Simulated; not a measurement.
# Co3Si8Ni: what a guessed cell relaxes into, part 2 of 4

Aim: relax a trial structure of Co3Si8Ni and see where it ends.

DFT PBE, scalar-relativistic, plane waves, PAW. The steps go on from the part before.

### Step 3. A loose first relaxation

input.yaml

```yaml
crystal:
  lattice:
    - [3.86264149, 0.0, 0.0]
    - [0.0, 3.86264149, 0.0]
    - [0.0, 0.0, 10.92519996]
  atoms:
    - { symbol: Co, position: [0.0, 0.0, 0.75], spin: 3.0 }
    - { symbol: Co, position: [0.0, 0.0, 0.25], spin: 3.0 }
    - { symbol: Co, position: [0.5, 0.5, 0.5], spin: 3.0 }
    - { symbol: Si, position: [0.0, 0.5, 0.875] }
    - { symbol: Si, position: [0.5, 0.0, 0.125] }
    - { symbol: Si, position: [0.0, 0.5, 0.375] }
    - { symbol: Si, position: [0.5, 0.0, 0.625] }
    - { symbol: Si, position: [0.0, 0.5, 0.125] }
    - { symbol: Si, position: [0.5, 0.0, 0.375] }
    - { symbol: Si, position: [0.0, 0.5, 0.625] }
    - { symbol: Si, position: [0.5, 0.0, 0.875] }
    - { symbol: Ni, position: [0.5, 0.5, 0.0], spin: 2.0 }
basis:
  ecutwfc: 420
kpoints:
  mp_grid: { grid: [4, 4, 2] }
hamiltonian:
  xc: pbe
scf:
  occupations: { method: gaussian, width: 0.1 }
  lower_state_search: "off"
output:
  forces: true
  stress: true
  eigenvalues: true
  populations: true
magnetization:
  spin_polarized: true
relax:
  adjacent_minimum: "off"
  f_tol: 0.04
  max_steps: 70
  cell: { stress_tol: 0.4 }
```

Run with:

```
dft run input.yaml --threads 1 --pin off --max-ram 2560MiB --backend cpu --events-out ev --progress --plain --runs-dir out
```

Output:

```text
Warning: RAYON_NUM_THREADS=1 ignored (pool sized by the plan → 1); use --threads N
Engine: dft, x86_64-unknown-linux-gnu
Pseudopotentials: kind: paw
Pseudopotential: Co, paw, valence charge 17, recommended cutoff 420 eV (normal), Co.paw
Pseudopotential: Si, paw, valence charge 4, recommended cutoff 420 eV (normal), Si.paw
Pseudopotential: Ni, paw, valence charge 18, recommended cutoff 420 eV (normal), Ni.paw
Functional definition: PBE
  parameter kappa = 0.804
  parameter beta = 0.06672455060314922
  exchange = pbe_x(kappa = kappa, mu = beta*pi^2/3)
  correlation = pbe_c(beta = beta)
Crystal: 12 atoms, lattice volume = 163.004 Å³
Basis set: ecut = 420 eV, 3245 PW (Γ), exchange–correlation on 54×54×150 points (8 copies of the dense FFT grid, shifted against one another)
Bands: 68, of which v1, the nominal top of the filled ones, is band 51 counted from 1 (50 counted from 0)
Symmetry: 16 space group operations
Space group: P4/mmm (ITA 123), of the structure as read, at distance tolerance 5.5e-5 Å
Magnetic group: BNS 123.339 (UNI 999), of the structure as read, at distance tolerance 5.5e-5 Å
k-points: 12 of 32
Non-local potential: Co, projectors of the file, l = 0: 3, l = 1: 2, l = 2: 3, l = 3: 1
Non-local potential: Si, projectors of the file, l = 0: 2, l = 1: 2, l = 2: 2
Non-local potential: Ni, projectors of the file, l = 0: 3, l = 1: 2, l = 2: 3, l = 3: 1
PAW form: soft (Blöchl's): semilocal exchange-correlation on the pseudo side does not see the compensation charge
PAW one-centre angular grid: Co, 590 points (default); XC on 64 Gauss nodes
PAW one-centre angular grid: Si, 110 points (default); XC on 64 Gauss nodes
PAW one-centre angular grid: Ni, 590 points (default); XC on 64 Gauss nodes
Initial density: superposition of atomic densities (chi_scale 0.1, normalization cell)
Starting moments: Σ|m| = 11 μB on 4 of 12 sites
Initial wavefunctions: pseudopotential atomic-orbital guess
Functional: x = pbe(κ = 0.804, μ = 0.2195149727645171), c = pbe(β = 0.06672455060314922)
SCF iter   1: F=—  HF=-26309.432527 eV  |F-HF|=—  |Δ(HF+E_count)|=         —  Δρ=2.00e-1 (↑9.37e-2 ↓2.00e-1)  dr2=2.85e1  dr2_m=3.12e1  M=1.840 μB ∫|m|=3.255 μB  β_m=0.30  ethr=3.10e-3  ⟨swp⟩=7.5  Hψ=6879  notcnv=0  defer=2
preconditioner: auto → Kerker (q_TF=auto, 2.519 Å⁻¹)  [metal: Δε(μ)=0.075 eV  Ē_g=8.422 eV  σ=0.100 eV  W_gap=0.38  n_scr=48 (ndim 8)  ℏωp=24.2 eV  f_vac=0.000  D(μ)=3.57/eV (n_scr^D=18)]
spin=Collinear: Kerker preconditioning applied to the charge; magnetization (m = ρ↑ − ρ↓) channel mixes plain (no charge-response kernel on spin).
SCF iter   2: F=—  HF=-26307.304954 eV  |F-HF|=—  |Δ(HF+E_count)|=    2.13e0  Δρ=1.67e-1 (↑1.67e-1 ↓1.03e-1)  dr2=6.74e0  dr2_m=2.58e1  M=1.792 μB ∫|m|=4.770 μB  β_m=0.30  ethr=3.10e-3  ⟨swp⟩=3.0  Hψ=3440  notcnv=0  defer=237
Mixer restart at iter 2: flushing history
spin-set hold released at iteration 2 (the charge has settled, or the pull on large starting moments outlasts its swing): the magnetisation degrees of freedom join the quasi-Newton model from the next iteration; the mixer history was flushed
SCF iter   3: F=—  HF=-26308.306538 eV  |F-HF|=—  |Δ(HF+E_count)|=    1.00e0  Δρ=1.30e-1 (↑9.49e-2 ↓1.30e-1)  dr2=7.52e0  dr2_m=1.83e1  M=1.375 μB ∫|m|=3.376 μB  β_m=0.65  ethr=3.10e-3  ⟨swp⟩=2.2  Hψ=2939  notcnv=0  defer=229
SCF iter   4: F=—  HF=-26310.760712 eV  |F-HF|=—  |Δ(HF+E_count)|=    2.45e0  Δρ=1.08e-1 (↑1.08e-1 ↓4.82e-2)  dr2=1.84e1  dr2_m=4.04e0  M=1.225 μB ∫|m|=2.669 μB  β_m=0.78  ethr=3.10e-3  ⟨swp⟩=3.2  Hψ=2812  notcnv=0  defer=233
SCF iter   5: F=—  HF=-26313.347278 eV  |F-HF|=—  |Δ(HF+E_count)|=    2.59e0  Δρ=1.05e-1 (↑1.05e-1 ↓1.04e-1)  dr2=5.88e1  dr2_m=8.50e-2  M=0.032 μB ∫|m|=0.348 μB  β_m=0.47  ethr=3.10e-3  ⟨swp⟩=3.7  Hψ=3555  notcnv=0  defer=248  recentre
SCF iter   6: F=—  HF=-26309.854162 eV  |F-HF|=—  |Δ(HF+E_count)|=    3.49e0  Δρ=1.33e-2 (↑1.33e-2 ↓7.73e-3)  dr2=4.74e-1  dr2_m=6.22e-2  M=-0.004 μB ∫|m|=0.430 μB  β_m=0.65  ethr=3.10e-3  ⟨swp⟩=3.2  Hψ=3625  notcnv=0  defer=238
SCF iter   7: F=—  HF=-26309.966530 eV  |F-HF|=—  |Δ(HF+E_count)|=   1.12e-1  Δρ=2.23e-2 (↑2.23e-2 ↓2.18e-2)  dr2=2.82e0  dr2_m=1.80e-2  M=-0.012 μB ∫|m|=0.229 μB  β_m=0.48  ethr=4.69e-4  ⟨swp⟩=2.1  Hψ=2265  notcnv=0  defer=242  recentre
SCF iter   8: F=—  HF=-26309.860859 eV  |F-HF|=—  |Δ(HF+E_count)|=   1.06e-1  Δρ=7.66e-3 (↑7.66e-3 ↓4.50e-3)  dr2=1.86e-1  dr2_m=1.41e-2  M=-0.058 μB ∫|m|=0.226 μB  β_m=0.64  ethr=4.69e-4  ⟨swp⟩=2.2  Hψ=2149  notcnv=0  defer=238
SCF iter   9: F=—  HF=-26309.866278 eV  |F-HF|=—  |Δ(HF+E_count)|=   5.42e-3  Δρ=2.12e-3 (↑1.61e-3 ↓2.12e-3)  dr2=2.27e-2  dr2_m=9.43e-4  M=-0.060 μB ∫|m|=0.083 μB  β_m=0.82  ethr=1.84e-4  ⟨swp⟩=1.7  Hψ=1894  notcnv=0  defer=234
SCF iter  10: F=—  HF=-26309.867977 eV  |F-HF|=—  |Δ(HF+E_count)|=   1.70e-3  Δρ=1.66e-3 (↑1.26e-3 ↓1.66e-3)  dr2=1.45e-2  dr2_m=2.35e-4  M=-0.021 μB ∫|m|=0.047 μB  β_m=0.73  ethr=2.25e-5  ⟨swp⟩=1.0  Hψ=1442  notcnv=0  defer=234
SCF iter  11: F=—  HF=-26309.867905 eV  |F-HF|=—  |Δ(HF+E_count)|=   7.23e-5  Δρ=8.72e-4 (↑8.72e-4 ↓4.03e-4)  dr2=2.08e-3  dr2_m=9.27e-5  M=0.003 μB ∫|m|=0.021 μB  β_m=0.87  ethr=1.44e-5  ⟨swp⟩=1.8  Hψ=1584  notcnv=0  defer=234
SCF iter  12: F=—  HF=-26309.867861 eV  |F-HF|=—  |Δ(HF+E_count)|=   4.42e-5  Δρ=1.80e-4 (↑1.80e-4 ↓4.47e-5)  dr2=7.12e-5  dr2_m=1.09e-5  M=0.000 μB ∫|m|=0.009 μB  β_m=0.93  ethr=2.06e-6  ⟨swp⟩=1.5  Hψ=1539  notcnv=0  defer=234
SCF iter  13: F=—  HF=-26309.867879 eV  |F-HF|=—  |Δ(HF+E_count)|=   1.77e-5  Δρ=7.31e-5 (↑2.71e-5 ↓7.31e-5)  dr2=9.70e-6  dr2_m=1.99e-6  M=-0.001 μB ∫|m|=0.004 μB  β_m=0.97  ethr=7.05e-8  ⟨swp⟩=2.0  Hψ=1716  notcnv=0  defer=234
SCF iter  14: F=—  HF=-26309.867882 eV  |F-HF|=—  |Δ(HF+E_count)|=   3.52e-6  Δρ=8.75e-5 (↑8.75e-5 ↓8.62e-5)  dr2=3.25e-5  dr2_m=3.48e-7  M=-0.000 μB ∫|m|=0.002 μB  β_m=0.97  ethr=9.60e-9  ⟨swp⟩=2.0  Hψ=2513  notcnv=0  defer=234
SCF iter  15: F=—  HF=-26309.867891 eV  |F-HF|=—  |Δ(HF+E_count)|=   9.21e-6  Δρ=2.23e-4 (↑2.23e-4 ↓2.01e-4)  dr2=2.48e-4  dr2_m=2.13e-7  M=-0.000 μB ∫|m|=0.001 μB  β_m=0.58  ethr=9.60e-9  ⟨swp⟩=2.0  Hψ=2614  notcnv=0  defer=234  recentre
SCF iter  16: F=—  HF=-26309.867879 eV  |F-HF|=—  |Δ(HF+E_count)|=   1.24e-5  Δρ=2.12e-5 (↑1.17e-5 ↓2.12e-5)  dr2=1.67e-6  dr2_m=5.16e-8  M=-0.000 μB ∫|m|=0.001 μB  β_m=0.59  ethr=9.60e-9  ⟨swp⟩=2.0  Hψ=2548  notcnv=0  defer=234
SCF iter  17: F=—  HF=-26309.867879 eV  |F-HF|=—  |Δ(HF+E_count)|=   4.66e-8  Δρ=6.92e-6 (↑6.92e-6 ↓5.35e-6)  dr2=1.67e-7  dr2_m=8.57e-9  M=-0.000 μB ∫|m|=0.000 μB  β_m=0.70  ethr=1.66e-9  ⟨swp⟩=1.4  Hψ=1470  notcnv=0  defer=234
SCF iter  18: F=—  HF=-26309.867879 eV  |F-HF|=—  |Δ(HF+E_count)|=   2.24e-8  Δρ=4.70e-6 (↑4.50e-6 ↓4.70e-6)  dr2=1.36e-7  dr2_m=1.13e-9  M=-0.000 μB ∫|m|=0.000 μB  β_m=0.70  ethr=9.90e-11  ⟨swp⟩=13.0  Hψ=7696  notcnv=0
iter 19 did not close the SCF: its close was put off for a magnetic moment that had not settled (scf_convergence_deferred on its scf_iter line)
SCF iter  19: F=-26309.867879 eV  HF=-26309.867879 eV  |F-HF|=1.33e-8  |Δ(HF+E_count)|=   1.35e-9  Δρ=1.83e-6 (↑1.83e-6 ↓1.83e-6)  dr2=1.55e-8  dr2_m=2.01e-10  M=-0.000 μB ∫|m|=0.000 μB  β_m=0.62  ethr=9.90e-11  ⟨swp⟩=2.0  Hψ=4521  notcnv=0
SCF iter  20: F=-26309.867879 eV  HF=-26309.867879 eV  |F-HF|=5.59e-9  |Δ(HF+E_count)|=  1.42e-10  Δρ=1.01e-6 (↑1.01e-6 ↓9.45e-7)  dr2=6.29e-9  dr2_m=7.54e-11  M=-0.000 μB ∫|m|=0.000 μB  ethr=1.53e-11  ⟨swp⟩=1.9  Hψ=3788  notcnv=0
WARN: the starting moments were not kept: the SCF closed with an absolute magnetisation of 3.4e-5 μB, where they sum to 11 μB in size (4 sites). That is at most 0.1 of that sum. Measured as dr2_m measures the in/out step, that magnetisation stands 2.2e-10 eV from none, at or under the dr2_threshold of 1.0e-7 eV: it is no larger than a step whose dr2_m would equal this threshold. The system may hold no moment; this SCF shows only that its start led to no more than that. To try another start: raise the starting moments (crystal.atoms[].spin, magnetization.per_species, magnetization.initial_magnetization, or on a non-collinear deck that types none of these the spinor_matrix: blocks that start its atoms; where the total moment is fixed, keep their sum and leave initial_magnetization as it is; typed ones take the place of any that the run laid by itself, positive ones on a crystal's lanthanoids without a Hubbard term where scf.initial_density.shell_occupations: [] is typed) or, if the notice of its spin-set hold's release reads "site moments contracting" or "site moments show no strong build", lengthen the hold (scf.mixing.spin_hold: { on: { confirm: 4 } }). Each may lead to a state that holds a moment. A second SCF, from the converged charge density, with the starting moments and any scf.initial_density.shell_occupations laid on it anew, would have followed, and was not run: the deck does not ask for one (magnetization.retry_lost_moments is false, the default). To let it run, set magnetization.retry_lost_moments: true and run the deck again, where that key's refused combinations let it; where memory then withholds it, that run's warning says so.
SCF 1 converged in 20 iterations: F = -26309.867879 eV  dr2 = 6.29e-9
relax step   1: F+E_penalty+E_count = -26309.86787893 eV  Δ(F+E_penalty+E_count) = +0.000e0 eV  max|allowed force component| = 4.823e-1 eV/Å  Δτ_max = 0.0000 Å  P = -7.647 GPa  Ω = 163.004 Å³  (20 SCF iters, dr2 threshold 1.00e-7 eV, accepted)
[... 26 lines left out ...]
relax step   2: F+E_penalty+E_count = -26310.07194183 eV  Δ(F+E_penalty+E_count) = -2.041e-1 eV  max|allowed force component| = 3.291e-1 eV/Å  Δτ_max = 0.0174 Å  P = -3.363 GPa  Ω = 158.070 Å³  energy of the carried Pulay correction = +1.789e-3 eV  (13 SCF iters, dr2 threshold 1.20e-6 eV, accepted)
[... 18 lines left out ...]
relax step   3: F+E_penalty+E_count = -26310.11710031 eV  Δ(F+E_penalty+E_count) = -4.516e-2 eV  max|allowed force component| = 4.879e-2 eV/Å  Δτ_max = 0.0150 Å  P = +0.711 GPa  Ω = 154.305 Å³  energy of the carried Pulay correction = +3.192e-3 eV  (11 SCF iters, dr2 threshold 1.20e-6 eV, accepted)
[... 18 lines left out ...]
relax step   4: F+E_penalty+E_count = -26310.11852810 eV  Δ(F+E_penalty+E_count) = -1.428e-3 eV  max|allowed force component| = 1.415e-2 eV/Å  Δτ_max = 0.0054 Å  P = +0.081 GPa  Ω = 154.842 Å³  energy of the carried Pulay correction = +2.990e-3 eV  (10 SCF iters, dr2 threshold 1.20e-6 eV, accepted)
[... 16 lines left out ...]
relax step   5: F+E_penalty+E_count = -26310.11597961 eV  Δ(F+E_penalty+E_count) = +2.548e-3 eV  max|allowed force component| = 1.418e-2 eV/Å  Δτ_max = 0.0000 Å  P = +0.065 GPa  Ω = 154.842 Å³  stress off target by 8.56e-2 GPa  SCF on the basis re-selected at this cell (its energy is not comparable with the rows above)  (8 SCF iters)
basis re-selected at this cell: Δ(F+E_penalty+E_count) = +2.548e-3 eV, ΔP = -0.016 GPa vs the last step (what re-selecting the basis moved, of the pressure what is left beyond the Pulay correction that the steps carried, after the strain that the cell walked since its last selection, with what the two solves' SCF thresholds leave and, on support functions, any second-order correction that the steps lacked; it is no measure of the basis error at this ecutwfc). The dense FFT grid was sized anew with the basis: this SCF ran on 27×27×72 points, the steps before it on 27×27×75, so part of this shift can come from that change (see relax.cell in the input reference). This SCF's stress stands 8.56e-2 GPa from its target on what of the cell is left free (relax.cell.stress_tol is 4.00e-1 GPa) and its largest allowed force component is 1.42e-2 eV/Å (relax.f_tol is 4.00e-2 eV/Å): within both
SCF converged after 8 iterations
Magnetization: -0.0000 μB (50.5000 up, 50.5000 down)
Absolute magnetization: 0.0000 μB (∫|ρ↑−ρ↓|, with the PAW one-centre terms)
Spin contamination: 0.0000 ħ² per cell (⟨S²⟩ above its minimum at these occupations)
Per-site moments (μB) at R_I (Å): [(-1.1162065201552765e-6, 0.9487277854520487), (-1.1162065202921793e-6, 0.9487277854520487), (-2.8085305088338377e-7, 0.9569268403403673), (-1.3377930138128525e-8, 0.9487277854520487), (-1.3377930337890944e-8, 0.9487277854520487), (-1.8170639337539008e-8, 0.9569268403403673), (-1.817063955578435e-8, 0.9569268403403675), (-1.3377930163619741e-8, 0.9487277854520487), (-1.8170639561392813e-8, 0.9569268403403673), (-1.817063935289649e-8, 0.9569268403403675), (-1.3377930348259454e-8, 0.9487277854520487), (1.7838892699073645e-7, 0.9654444029157871)]
Free energy (F): -26310.115980 eV
Harris-Foulkes:  -26310.115980 eV  (|F-HF|=4.09e-9)
Internal energy: -26310.081992 eV  (E = F + TS)
E sigma→0 (E₀):  -26310.098986 eV
Entropy (-TS):   -0.033987 eV (-2.832 meV/atom)
Fermi energy:    12.915701 eV
--- Per-component energies (eV) ---
  E_band       = -1201.276180
  E_kinetic    = 2012.419287
  E_local      = -17197.574967  (includes V_loc(G=0)·N_el)
  E_nonlocal   = 2179.995465
  E_hartree    = 7468.223443
  E_xc         = -1021.581458
  E_vxc        = -1124.353672  (∫ρ·V_xc dr)
  E_paw        = -10273.901583  (= ΣΔE_a)
  E_vpaw       = -2008.218830  (= ΣTr[D̂ρ^β])
  E_aug_tail   = 0.000938  (compensation charges beyond the density's cutoff)
  E_ewald      = -9477.663118
  E_smearing   = -0.033987  (= −TS)
  E_closure    = -0.000000  (closes the sum)
  Σ components = -26310.115980   (vs F -26310.115980, Δ=0.00e0)
--- Forces (eV/Å), atoms counted from 1 ---
  atom   1  Co     0.00000000     0.00000000    -0.00077804
  atom   2  Co     0.00000000     0.00000000     0.00077804
  atom   3  Co    -0.00000000    -0.00000000     0.00000000
  atom   4  Si     0.00000000     0.00000000    -0.01418009
  atom   5  Si     0.00000000     0.00000000     0.01418009
  atom   6  Si     0.00000000     0.00000000     0.01119436
  atom   7  Si     0.00000000     0.00000000    -0.01119436
  atom   8  Si     0.00000000     0.00000000     0.01418009
  atom   9  Si     0.00000000     0.00000000     0.01119436
  atom  10  Si    -0.00000000     0.00000000    -0.01119436
  atom  11  Si     0.00000000     0.00000000    -0.01418009
  atom  12  Ni     0.00000000    -0.00000000     0.00000000
  max |Σ_I F_I| component: 1.39e-16 eV/Å
--- Stress (GPa, compression-positive) ---
        0.085619       0.000000       0.000000
        0.000000       0.085619       0.000000
        0.000000       0.000000       0.024853
  P = ⅓ Tr σ = 0.0654 GPa (0.654 kbar)
--- Band table (eV; the first three rows and the last of 24) ---
  k-point 0 ↑: bands = ["-91.2946", "-82.0377", "-82.0377", "-81.8839", "-51.6985", "-51.6870", "-51.6870", "-45.3497", "-45.3497", "-45.3497", "-45.3497", "-45.3423", "-45.3423", "-45.2075", "-45.1920", "-45.1920", "-0.3549", "0.9041", "0.9251", "3.8145", "5.5529", "6.2025", "7.1235", "7.1609", "8.3245", "8.3245", "8.5493", "8.7355", "8.7355", "8.8481", "8.8481", "9.0807", "9.0807", "9.1779", "9.4623", "10.0250", "10.4771", "10.5246", "10.5246", "10.8564", "10.9880", "11.0982", "11.3948", "12.1631", "12.1631", "12.3926", "12.3926", "12.4034", "12.4986", "13.3222", "13.4494", "14.0784", "14.2530", "15.3378", "15.9168", "15.9279", "15.9366", "16.0076", "16.0076", "16.0565", "16.0565", "16.2241", "18.2718", "18.2718", "18.6332", "18.8106", "18.9084", "19.5113"]
[... 3 lines left out ...]
--- Relaxed structure (4 steps of the walk, 4 accepted, 1 SCFs on fresh bases) ---
  F+E_penalty+E_count = -26310.11597961 eV   max|allowed force component| = 1.418e-2 eV/Å   (the final SCF, on the basis selected at the relaxed cell)
  cell:  # Å, volume = 154.8417 Å³
    - [3.8102428819272802, -3.0641357788004045e-34, 0.0]
    - [-3.0641357788004045e-34, 3.8102428819272802, 0.0]
    - [0.0, 0.0, 10.665533359465218]
  atoms:
    - { symbol: Co, position: [7.0276923227138334e-34, 1.3335070122500947e-34, 0.7517197605325316] }
    - { symbol: Co, position: [7.0276923227138334e-34, 1.3296116655736096e-34, 0.24828023946746802] }
    - { symbol: Co, position: [0.5, 0.5, 0.49999999999999994] }
    - { symbol: Si, position: [-1.292427335424328e-33, 0.5, 0.872530647253849] }
    - { symbol: Si, position: [0.5, 3.324029163934024e-35, 0.12746935274615087] }
    - { symbol: Si, position: [5.112642512886811e-36, 0.5, 0.37589320749093896] }
    - { symbol: Si, position: [0.5, 3.324029163934024e-35, 0.624106792509061] }
    - { symbol: Si, position: [-1.5939271681842816e-33, 0.5, 0.12746935274615087] }
    - { symbol: Si, position: [0.5, 3.324029163934024e-35, 0.37589320749093896] }
    - { symbol: Si, position: [4.917875179062554e-36, 0.5, 0.624106792509061] }
    - { symbol: Si, position: [0.5, 3.324029163934024e-35, 0.872530647253849] }
    - { symbol: Ni, position: [0.5, 0.5, -3.307955236380266e-20] }
--- Löwdin populations: 12 sites ---
  site symbol       q [e]    m [muB]
     0     Co     16.6933    -0.0000
     1     Co     16.6933    -0.0000
     2     Co     16.7130    -0.0000
     3     Si      4.0219    -0.0000
     4     Si      4.0219    -0.0000
     5     Si      3.9712    -0.0000
     6     Si      3.9712    -0.0000
     7     Si      4.0219    -0.0000
     8     Si      3.9712    -0.0000
     9     Si      3.9712    -0.0000
    10     Si      4.0219    -0.0000
    11     Ni     17.5155     0.0000
  spilling = 0.013985 (of n_electrons = 101.000000)
```

Run time: 5.4 min. Hardware: 1 thread of Intel Xeon at 2.50GHz (Skylake/Cascade Lake), shared host; peak memory 0.63 GiB.

Step by step:

```
step  energy from step 1 (eV/cell)  largest force component (eV/Å)  pressure (GPa)  volume (Å³)
   1                        0.0000                          0.4823           -7.65       163.00
   2                       -0.2041                          0.3291           -3.36       158.07
   3                       -0.2492                          0.0488            0.71       154.30
   4                       -0.2506                          0.0142            0.08       154.84
   5                       -0.2481                          0.0142            0.07       154.84
```

Step 1 is the start. Step 5 repeats the geometry before it on a plane-wave basis chosen anew for that cell, so its energy need not be comparable with the rows above.

|  | before | after | change |
| --- | --- | --- | --- |
| a (Å) | 3.863 | 3.810 | -1.4 % |
| b (Å) | 3.863 | 3.810 | -1.4 % |
| c (Å) | 10.925 | 10.666 | -2.4 % |
| volume (Å³/atom) | 13.58 | 12.90 | -5.0 % |
| shortest distance (Å) | 2.365 | 2.300 | -2.8 % |
| space group (0.01 Å) | P4/mmm | P4/mmm | same |

The run keeps the 16 symmetry operations of the start, so it could not have lowered the symmetry.

Site by site:

| atom | Löwdin electrons |
| --- | --- |
| Co1 | 16.69 |
| Co2 | 16.69 |
| Co3 | 16.71 |
| Si4 | 4.02 |
| Si5 | 4.02 |
| Si6 | 3.97 |
| Si7 | 3.97 |
| Si8 | 4.02 |
| Si9 | 3.97 |
| Si10 | 3.97 |
| Si11 | 4.02 |
| Ni12 | 17.52 |

The Löwdin counts miss 1.41 of the 101 electrons, which the atomic orbitals do not span, so they are no charges.

(Part 2 of 4 ends here.)
